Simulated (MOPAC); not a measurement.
# A workflow on C2H7Cl3InN (In(NHMe2)Cl3)

We compute the energy along one coordinate (PM7), then a saddle-point search (PM7), then a calculation of the kind “ts check”, then the intrinsic reaction coordinate (PM7) of C2H7Cl3InN (In(NHMe2)Cl3). 

Program for the calculation: MOPAC 23.2.5.

7 further runs of the same task are left out: 5 that didn't finish, 2 set aside as unsound or not needed.

### Step 1. The structure to begin with

C2H7Cl3InN has 14 atoms, charge 0, and is taken as a singlet. As SMILES, `C[NH](C)->[In]([Cl])([Cl])[Cl]`. The shape comes from GFN2-xTB, which is rough for such elements, and wasn't checked as a minimum.

Bond lengths: In1–N2 2.387 Å, N2–C3 1.458 Å, N2–C4 1.458 Å, In1–Cl12 2.313 Å, In1–Cl13 2.314 Å, In1–Cl14 2.308 Å, N2–H5 1.019 Å, C3–H6 1.091 Å, C3–H7 1.091 Å, C3–H8 1.096 Å, C4–H9 1.096 Å, C4–H10 1.091 Å, C4–H11 1.091 Å. Some angles: In1–N2–C3 111.1°, In1–N2–C4 110.7°, C3–N2–C4 112.3°, N2–In1–Cl12 99.2°, N2–In1–Cl13 97.9°, N2–In1–Cl14 99.6°, Cl12–In1–Cl13 116.5°, Cl12–In1–Cl14 118.1°, Cl13–In1–Cl14 118.3°, In1–N2–H5 105.0°.

### Step 2. An energy scan at PM7 (scan count 5, scan kind torsion, scan relaxed yes, scan start -58.59) (run 1)

Contents of run.mop:

```
PM7 POINT=5 GNORM=1 STEP=30 AUX(PRECISION=9) THREADS=1
In(NHMe2)Cl3, PM7

In    0.000000  0    0.000000  0    0.000000  0   0   0   0
N     2.387383  1    0.000000  0    0.000000  0   1   0   0
C     1.457671  1  111.077560  1    0.000000  0   2   1   0
C     1.457768  1  112.332070  1  124.573750  1   2   3   1
H     1.019239  1  108.763060  1  120.386360  1   2   3   4
H     1.090767  1  109.229960  1  -58.590000 -1   3   2   5
H     1.091082  1  108.509240  1  118.465750  1   3   6   2
H     1.095727  1  109.446460  1  119.016820  1   3   6   7
H     1.095968  1  111.790960  1  -62.460470  1   4   2   5
H     1.090843  1  109.445670  1 -121.120000  1   4   9   2
H     1.091150  1  108.429860  1  118.977560  1   4  10   9
Cl    2.312952  1   99.193720  1   61.983180  1   1   2   5
Cl    2.314346  1  116.538310  1  125.018760  1   1  12   6
Cl    2.308108  1  118.106010  1  -84.822240  1   1  12   6
```

Launch:

```console
$ mopac run.mop
```

run.out:

```text
MOPAC v23.2.5
PM7 CALCULATION RESULTS
[...]
 *  GNORM      - EXIT WHEN GRADIENT NORM DROPS BELOW 1.000
[...]
          CARTESIAN COORDINATES
    NO.       ATOM           X           Y           Z
     1        In          0.0000      0.0000      0.0000
     2         N          2.3874      0.0000      0.0000
     3         C          2.9116      1.3601      0.0000
     4         C          2.9022     -0.7920     -1.1103
     5         H          2.6506     -0.4528      0.8744
     6         H          2.5097      1.9001      0.8583
     7         H          2.5831      1.8635     -0.9106
     8         H          4.0065      1.3714      0.0420
     9         H          3.9968     -0.8444     -1.0996
    10         H          2.4898     -1.8003     -1.0533
    11         H          2.5745     -0.3378     -2.0467
[...]
           Empirical Formula: C2 H7 N In Cl3  =    14 atoms
      MOLECULAR POINT GROUP   :   C1
[...]
 CYCLE:     1 TIME:   0.035 TIME LEFT:  2.00D  GRAD.:    85.304 HEAT: -106.4711
[...]
 CYCLE:     6 TIME:   0.012 TIME LEFT:  2.00D  GRAD.:     0.988 HEAT: -112.6304
[...]
 * JOB ENDED NORMALLY *
[...]
```

Run time: 0.48 s. Hardware: 1 thread of Arm Neoverse N1, shared host.

### Step 3. A transition-state search at PM7 (run 2)

Contents of mol.mop:

```
pm7 cycles=150 gnorm=0.1 charge=0 ts aux(precision=6) t=10m threads=1
In(NHMe2)Cl3, PM7

In     0.000000 +1     0.000000 +1     0.000000 +1
N      2.286210 +1     0.000000 +1     0.000000 +1
C      2.873220 +1     1.383040 +1     0.000000 +1
C      2.830960 +1    -0.778780 +1    -1.157240 +1
H      2.597260 +1    -0.474640 +1     0.872160 +1
H      3.500140 +1     1.553380 +1     0.890720 +1
H      2.084520 +1     2.160960 +1     0.013830 +1
H      3.484470 +1     1.584220 +1    -0.894860 +1
H      3.931770 +1    -0.822500 +1    -1.150750 +1
H      2.457310 +1    -1.821460 +1    -1.134310 +1
H      2.515910 +1    -0.331540 +1    -2.119350 +1
Cl    -0.314910 +1     1.124050 +1     2.067590 +1
Cl    -0.347630 +1    -2.348630 +1    -0.082350 +1
Cl    -0.361100 +1     1.247170 +1    -1.990290 +1
```

Launch:

```console
$ mopac mol.mop
```

mol.out:

```text
MOPAC v23.2.5
PM7 CALCULATION RESULTS
[...]
 *  GNORM      - EXIT WHEN GRADIENT NORM DROPS BELOW 0.100
[...]
           Empirical Formula: C2 H7 N In Cl3  =    14 atoms
      MOLECULAR POINT GROUP   :   C1
[...]
 CYCLE:     1 TIME:   0.480 TIME LEFT:  9.99M  GRAD.:     1.742 HEAT: -110.1929
[...]
 CYCLE:    35 TIME:   0.012 TIME LEFT:  9.98M  GRAD.:     0.063 HEAT: -110.2110
[...]
     SCF FIELD WAS ACHIEVED
[...]
          FINAL HEAT OF FORMATION =       -110.21098 KCAL/MOL =    -461.12273 KJ/MOL
          COSMO AREA              =        188.68 SQUARE ANGSTROMS
          COSMO VOLUME            =        200.38 CUBIC ANGSTROMS
          GRADIENT NORM           =          0.06285          =       0.01680 PER ATOM
          IONIZATION POTENTIAL    =         10.927205 EV
          HOMO LUMO ENERGIES (EV) =        -10.927 -0.726
          NO. OF FILLED LEVELS    =         22
          MOLECULAR WEIGHT        =        266.2630         POINT GROUP:  C1
[...]
 DIPOLE           X         Y         Z       TOTAL
 POINT-CHG.     7.665     0.374    -0.700     7.706
 HYBRID         0.436    -0.224     0.243     0.547
 SUM            8.101     0.150    -0.457     8.115
[...]
 * JOB ENDED NORMALLY *
[...]
```

Wall time 1.4 s (1 thread of Arm Neoverse N1, shared host).

Steps, from the record of the run:

```csv
step,energy from the first frame kept (eV),largest force (eV/Å)
0,0.0000,0.0592
2,-0.0001,0.0223
4,-0.0004,0.0157
6,-0.0006,0.0147
8,-0.0007,0.0577
10,-0.0008,0.0232
12,-0.0009,0.0196
14,-0.0007,0.0614
16,-0.0010,0.0181
18,-0.0007,0.0202
20,-0.0007,0.0306
22,-0.0007,0.0496
24,-0.0007,0.0543
26,-0.0006,0.0337
28,-0.0006,0.0415
30,-0.0007,0.0357
32,-0.0007,0.0390
34,-0.0008,0.0052
36,-0.0008,0.0054
37,-0.0008,0.0015
```

After the run. Bond lengths: In1–N2 2.287 Å, N2–C3 1.502 Å, N2–C4 1.498 Å, In1–Cl12 2.375 Å, In1–Cl13 2.376 Å, In1–Cl14 2.376 Å, N2–H5 1.041 Å, C3–H6 1.102 Å, C3–H7 1.107 Å, C3–H8 1.102 Å, C4–H9 1.102 Å, C4–H10 1.108 Å, C4–H11 1.107 Å. Some angles: In1–N2–C3 113.4°, In1–N2–C4 111.1°, C3–N2–C4 109.8°, N2–In1–Cl12 99.0°, N2–In1–Cl13 96.1°, N2–In1–Cl14 100.0°, Cl12–In1–Cl13 118.4°, Cl12–In1–Cl14 117.7°, Cl13–In1–Cl14 117.6°, In1–N2–H5 107.1°.

### Step 4. A calculation of the kind “ts check” at PM7 (run 3)

Contents of job.mop:

```
PM7 FORCETS AUX(PRECISION=9) THREADS=1
C2H7Cl3InN ts_check
C[NH](C)->[In]([Cl])([Cl])[Cl]
In -0.000087 1 0.005346 1 -0.008782 1
N 2.286368 1 -0.057947 1 -0.034049 1
C 2.923357 1 1.278260 1 0.223139 1
C 2.795047 1 -0.622679 1 -1.324690 1
H 2.583533 1 -0.701915 1 0.727611 1
H 3.525522 1 1.261924 1 1.146207 1
H 2.164249 1 2.074003 1 0.348528 1
H 3.575939 1 1.602396 1 -0.603567 1
H 3.893450 1 -0.705644 1 -1.340889 1
H 2.383170 1 -1.637181 1 -1.492816 1
H 2.491289 1 0.008134 1 -2.182253 1
Cl -0.316600 1 1.247011 1 1.990509 1
Cl -0.316755 1 -2.348459 1 0.059695 1
Cl -0.406225 1 1.111982 1 -2.071602 1
```

Launch:

```console
$ mopac job.mop
```

job.out:

```text
MOPAC v23.2.5
PM7 CALCULATION RESULTS
[...]
          CARTESIAN COORDINATES
    NO.       ATOM           X           Y           Z
     1        In         -0.0001      0.0053     -0.0088
     2         N          2.2864     -0.0579     -0.0340
     3         C          2.9234      1.2783      0.2231
     4         C          2.7950     -0.6227     -1.3247
     5         H          2.5835     -0.7019      0.7276
     6         H          3.5255      1.2619      1.1462
     7         H          2.1642      2.0740      0.3485
     8         H          3.5759      1.6024     -0.6036
     9         H          3.8935     -0.7056     -1.3409
    10         H          2.3832     -1.6372     -1.4928
    11         H          2.4913      0.0081     -2.1823
[...]
           Empirical Formula: C2 H7 N In Cl3  =    14 atoms
      MOLECULAR POINT GROUP   :   C1
[...]
 DIPOLE           X         Y         Z       TOTAL
 POINT-CHG.     7.665     0.374    -0.700     7.706
 HYBRID         0.436    -0.224     0.243     0.547
 SUM            8.101     0.150    -0.457     8.115
          GRADIENT NORM =   0.07644
[...]
         ENERGY IS NOT MEANINGFULL. ZERO POINT ENERGY PRINTED
[...]
 * JOB ENDED NORMALLY *
[...]
```

Run time: 1.7 s. Hardware: 1 thread of Arm Neoverse N1, shared host.

### Step 5. A reaction path at PM7 (path step 0.15 angstrom) (run 4)

Contents of calc.mop:

```
PM7 CHARGE=0 CYCLES=60 X-PRIORITY=0.15 IRC=1* AUX(PRECISION=9) THREADS=1
C2H7Cl3InN

In    -0.000087 1     0.005346 1    -0.008782 1
N      2.286368 1    -0.057947 1    -0.034049 1
C      2.923357 1     1.278260 1     0.223139 1
C      2.795047 1    -0.622679 1    -1.324690 1
H      2.583533 1    -0.701915 1     0.727611 1
H      3.525522 1     1.261924 1     1.146207 1
H      2.164249 1     2.074003 1     0.348528 1
H      3.575939 1     1.602396 1    -0.603567 1
H      3.893450 1    -0.705644 1    -1.340889 1
H      2.383170 1    -1.637181 1    -1.492816 1
H      2.491289 1     0.008134 1    -2.182253 1
Cl    -0.316600 1     1.247011 1     1.990509 1
Cl    -0.316755 1    -2.348459 1     0.059695 1
Cl    -0.406225 1     1.111982 1    -2.071602 1
```

Launch:

```console
$ mopac calc.mop
```

calc.out:

```text
MOPAC v23.2.5
PM7 CALCULATION RESULTS
[...]
          CARTESIAN COORDINATES
    NO.       ATOM           X           Y           Z
     1        In         -0.0001      0.0053     -0.0088
     2         N          2.2864     -0.0579     -0.0340
     3         C          2.9234      1.2783      0.2231
     4         C          2.7950     -0.6227     -1.3247
     5         H          2.5835     -0.7019      0.7276
     6         H          3.5255      1.2619      1.1462
     7         H          2.1642      2.0740      0.3485
     8         H          3.5759      1.6024     -0.6036
     9         H          3.8935     -0.7056     -1.3409
    10         H          2.3832     -1.6372     -1.4928
    11         H          2.4913      0.0081     -2.1823
[...]
           Empirical Formula: C2 H7 N In Cl3  =    14 atoms
      MOLECULAR POINT GROUP   :   C1
[...]
 DIPOLE           X         Y         Z       TOTAL
 POINT-CHG.     7.659     0.457    -0.716     7.706
 HYBRID         0.439    -0.160     0.284     0.547
 SUM            8.098     0.297    -0.432     8.115
          GRADIENT NORM =   0.05649
[...]
     POINT   POTENTIAL  +  ENERGY LOST   =   TOTAL      ERROR    REF%   MOVEMENT
       1    -110.21098      0.00000       -110.21098   0.00000     1   %  0.0000
[...]
     POINT   POTENTIAL  +  ENERGY LOST   =   TOTAL      ERROR    REF%   MOVEMENT
       1    -110.21098      0.00000       -110.21098   0.00000     1   %  0.0000
[...]
 * JOB ENDED NORMALLY *
[...]
```

Run time: 19 s. Hardware: 1 thread of Arm Neoverse N1, shared host.

Steps, from the record of the run:

```csv
step,energy from the first frame kept (eV)
0,0.0000
2,0.0021
4,0.0074
6,0.0158
8,0.0267
10,0.0399
12,0.0527
14,0.0660
16,0.0783
18,0.0889
20,0.0973
22,0.1020
24,0.1037
26,0.1019
28,0.0971
30,0.0891
32,0.0781
34,0.0657
36,0.0532
38,0.0387
40,0.0262
42,0.0155
44,0.0069
46,0.0018
48,0.0001
```

### Step 6. Results

| quantity | value |
| --- | --- |
| run 1, PM7: heat of formation | -112.6 kcal/mol |
| run 2, PM7: dipole moment | 8.12 D |
| run 2, PM7: HOMO energy | -10.93 eV |
| run 2, PM7: LUMO energy | -0.73 eV |
| run 2, PM7: HOMO–LUMO gap | 10.20 eV |
| run 2, PM7: heat of formation | -110.2 kcal/mol |
